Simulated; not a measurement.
**CH7Al2NSi: energies of removing a hydrogen**

The task is energies of removing a hydrogen, for CH7Al2NSi. SMILES: [NH2][Al]1[CH2][Al]1[SiH3].

Program: the Python package of the program. Level of theory: r2SCAN/6-31G*. These are calculated values, not measurements.

### Step 1. The structure

Bond lengths: N1–Al2 1.852 Å, Al2–C3 1.965 Å, Al2–Al4 2.562 Å, C3–Al4 2.027 Å, Al4–Si5 2.337 Å, N1–H6 1.068 Å, N1–H7 1.074 Å, C3–H8 1.159 Å, C3–H9 1.067 Å, Si5–H10 1.465 Å, Si5–H11 1.448 Å, Si5–H12 1.484 Å. Angles (14 of 21 angles, heavy atoms first): N1–Al2–C3 152.7°, N1–Al2–Al4 156.2°, C3–Al2–Al4 51.1°, Al2–C3–Al4 79.8°, Al2–Al4–C3 49.0°, Al2–Al4–Si5 153.8°, C3–Al4–Si5 153.5°, Al2–N1–H6 110.7°, Al2–N1–H7 107.7°, Al2–C3–H8 113.7°, Al2–C3–H9 115.8°, Al4–C3–H8 109.3°, Al4–C3–H9 119.0°, Al4–Si5–H10 107.4°.

The script holds or builds the structure itself.

### Step 2. The script

bde_ch7al2nsi.py

```python
# -*- coding: utf-8 -*-
import dft as az


def energy(molecule, charge=0, unpaired=0):
    calc = molecule.calculation().basis(gaussian="6-31G*").functional("r2scan")
    if charge:
        calc = calc.charge(charge)
    if unpaired:
        calc = calc.spin("collinear", total=unpaired)
    return calc.run(threads=1, pin="off").report["free_energy_ev"]

def without(molecule, index):
    rest = az.Crystal.molecule()
    for i, site in enumerate(molecule.cartesian_sites):
        if i != index:
            rest = rest.atom(site.symbol, site.position_ang)
    return rest

geometry_ang = [
    ("N", (-2.2213, 1.9697, 1.8133)),
    ("Al", (-1.0874, 0.6322, 1.2181)),
    ("C", (-0.2872, -1.1587, 1.3364)),
    ("Al", (0.6618, -0.4514, -0.3086)),
    ("Si", (1.8259, -0.6971, -2.3196)),
    ("H", (-1.6894, 2.8874, 1.9394)),
    ("H", (-2.8895, 2.2137, 1.0092)),
    ("H", (0.4763, -1.2719, 2.2008)),
    ("H", (-0.9635, -1.9776, 1.231)),
    ("H", (2.1852, 0.6441, -2.7858)),
    ("H", (0.9991, -1.3933, -3.2824)),
    ("H", (3.0668, -1.4522, -2.0178)),
]
system = az.Crystal.molecule()
for symbol, xyz in geometry_ang:
    system = system.atom(symbol, xyz)

whole = energy(system, 0)
hydrogen = energy(az.Crystal.molecule().atom("H", (0, 0, 0)), 0, 1)
print(f"E(molecule) = {whole:.5f} eV, E(H) = {hydrogen:.5f} eV")
for index in [6, 8, 11]:
    radical = energy(without(system, index), 0, 1)
    print(f"H{index}: homolysis {96.485332 * (radical + hydrogen - whole):.1f} kJ/mol")
    anion = energy(without(system, index), -1)
    print(f"H{index}: loss of a proton {96.485332 * (anion - whole):.1f} kJ/mol")
```

### Step 3. What the engine is handed

The package turns the script's settings into the engine's input (first run):

```yaml
crystal:
  periodic: [false, false, false]
  atoms:
    - { symbol: "N", position_ang: [-2.2213, 1.9697, 1.8133] }
    - { symbol: Al, position_ang: [-1.0874, 0.6322, 1.2181] }
    - { symbol: C, position_ang: [-0.2872, -1.1587, 1.3364] }
    - { symbol: Al, position_ang: [0.6618, -0.4514, -0.3086] }
    - { symbol: Si, position_ang: [1.8259, -0.6971, -2.3196] }
    - { symbol: H, position_ang: [-1.6894, 2.8874, 1.9394] }
    - { symbol: H, position_ang: [-2.8895, 2.2137, 1.0092] }
    - { symbol: H, position_ang: [0.4763, -1.2719, 2.2008] }
    - { symbol: H, position_ang: [-0.9635, -1.9776, 1.231] }
    - { symbol: H, position_ang: [2.1852, 0.6441, -2.7858] }
    - { symbol: H, position_ang: [0.9991, -1.3933, -3.2824] }
    - { symbol: H, position_ang: [3.0668, -1.4522, -2.0178] }
basis:
  gaussian:
    orbitals: "6-31G*"
hamiltonian:
  xc: r2scan
```

### Step 4. Launch

On the command line:

```bash
> python bde_ch7al2nsi.py
```

The program printed:

```text
E(molecule) = -23705.58502 eV, E(H) = -13.55744 eV
H6: homolysis 383.7 kJ/mol
H6: loss of a proton 1573.3 kJ/mol
H8: homolysis 327.7 kJ/mol
H8: loss of a proton 1564.8 kJ/mol
H11: homolysis 313.7 kJ/mol
H11: loss of a proton 1518.1 kJ/mol
```

Wall time 1.7 min (1 thread of Arm Neoverse V2, shared host); peak memory 0.32 GiB.

### Step 5. What changed from run to run

The engine's inputs for some of the other runs:

Run 2, against run 1:

```diff
@@ -4,12 +4 @@
-    - { symbol: "N", position_ang: [-2.2213, 1.9697, 1.8133] }
-    - { symbol: Al, position_ang: [-1.0874, 0.6322, 1.2181] }
-    - { symbol: C, position_ang: [-0.2872, -1.1587, 1.3364] }
-    - { symbol: Al, position_ang: [0.6618, -0.4514, -0.3086] }
-    - { symbol: Si, position_ang: [1.8259, -0.6971, -2.3196] }
-    - { symbol: H, position_ang: [-1.6894, 2.8874, 1.9394] }
-    - { symbol: H, position_ang: [-2.8895, 2.2137, 1.0092] }
-    - { symbol: H, position_ang: [0.4763, -1.2719, 2.2008] }
-    - { symbol: H, position_ang: [-0.9635, -1.9776, 1.231] }
-    - { symbol: H, position_ang: [2.1852, 0.6441, -2.7858] }
-    - { symbol: H, position_ang: [0.9991, -1.3933, -3.2824] }
-    - { symbol: H, position_ang: [3.0668, -1.4522, -2.0178] }
+    - { symbol: H, position_ang: [0.0, 0.0, 0.0] }
@@ -20,0 +10,3 @@
+magnetization:
+  spin_polarized: true
+  initial_magnetization: 1.0
```

Run 6, against run 1:

```diff
@@ -12 +11,0 @@
-    - { symbol: H, position_ang: [-0.9635, -1.9776, 1.231] }
@@ -20,0 +20 @@
+total_charge: -1.0
```

Run 7, against run 1:

```diff
@@ -15 +14,0 @@
-    - { symbol: H, position_ang: [3.0668, -1.4522, -2.0178] }
@@ -20,0 +20,3 @@
+magnetization:
+  spin_polarized: true
+  initial_magnetization: 1.0
```

### Step 6. What the script built

Run 8 starts from these 11 atoms:

```xyz
11

N    -2.221    1.970    1.813
Al   -1.087    0.632    1.218
C    -0.287   -1.159    1.336
Al    0.662   -0.451   -0.309
Si    1.826   -0.697   -2.320
H    -1.689    2.887    1.939
H    -2.889    2.214    1.009
H     0.476   -1.272    2.201
H    -0.964   -1.978    1.231
H     2.185    0.644   -2.786
H     0.999   -1.393   -3.282
```

### Step 7. Run by run

The 8 runs, in the order started:

```tsv
run	system	unpaired or total moment	energy (eV)	<S²>	SCF cycles	CPU time (s)
1	CH7Al2NSi	not set	-23705.5850	0.00	23	7.1
2	H	1	-13.5574	0.75	7	0.23
3	CH6Al2NSi	1	-23688.0509	0.89	57	27
4	CH6Al2NSi, charge -1	not set	-23689.2792	0.00	21	9.3
5	CH6Al2NSi	1	-23688.6311	0.78	35	18
6	CH6Al2NSi, charge -1	not set	-23689.3667	0.00	24	7.5
7	CH6Al2NSi	1	-23688.7761	0.89	53	26
8	CH6Al2NSi, charge -1	not set	-23689.8513	0.00	24	7.5
```

Totals carry meaning only in balanced differences at one level of theory.

### Step 8. Outcome

| quantity | value |
| --- | --- |
| weakest bond to hydrogen among those tried (homolysis) | H11 (counted from 0), 313.7 kJ/mol |
| easiest loss of a proton among those tried | H11, 1518.1 kJ/mol |
| runs compared | 8 |

The fragments aren't relaxed and zero-point energy is left out, so these aren't bond dissociation enthalpies. Losing a bare proton in the gas phase costs far more than homolysis, as charges must be parted. All 8 runs converged, in 7 to 57 cycles. Notes:
- The geometry is a force-field or estimated start, not a minimum of this method, and the basis set is short of its limit. All parts are taken at fixed geometry, without zero-point energy.
- Anions want diffuse functions, which this basis lacks.
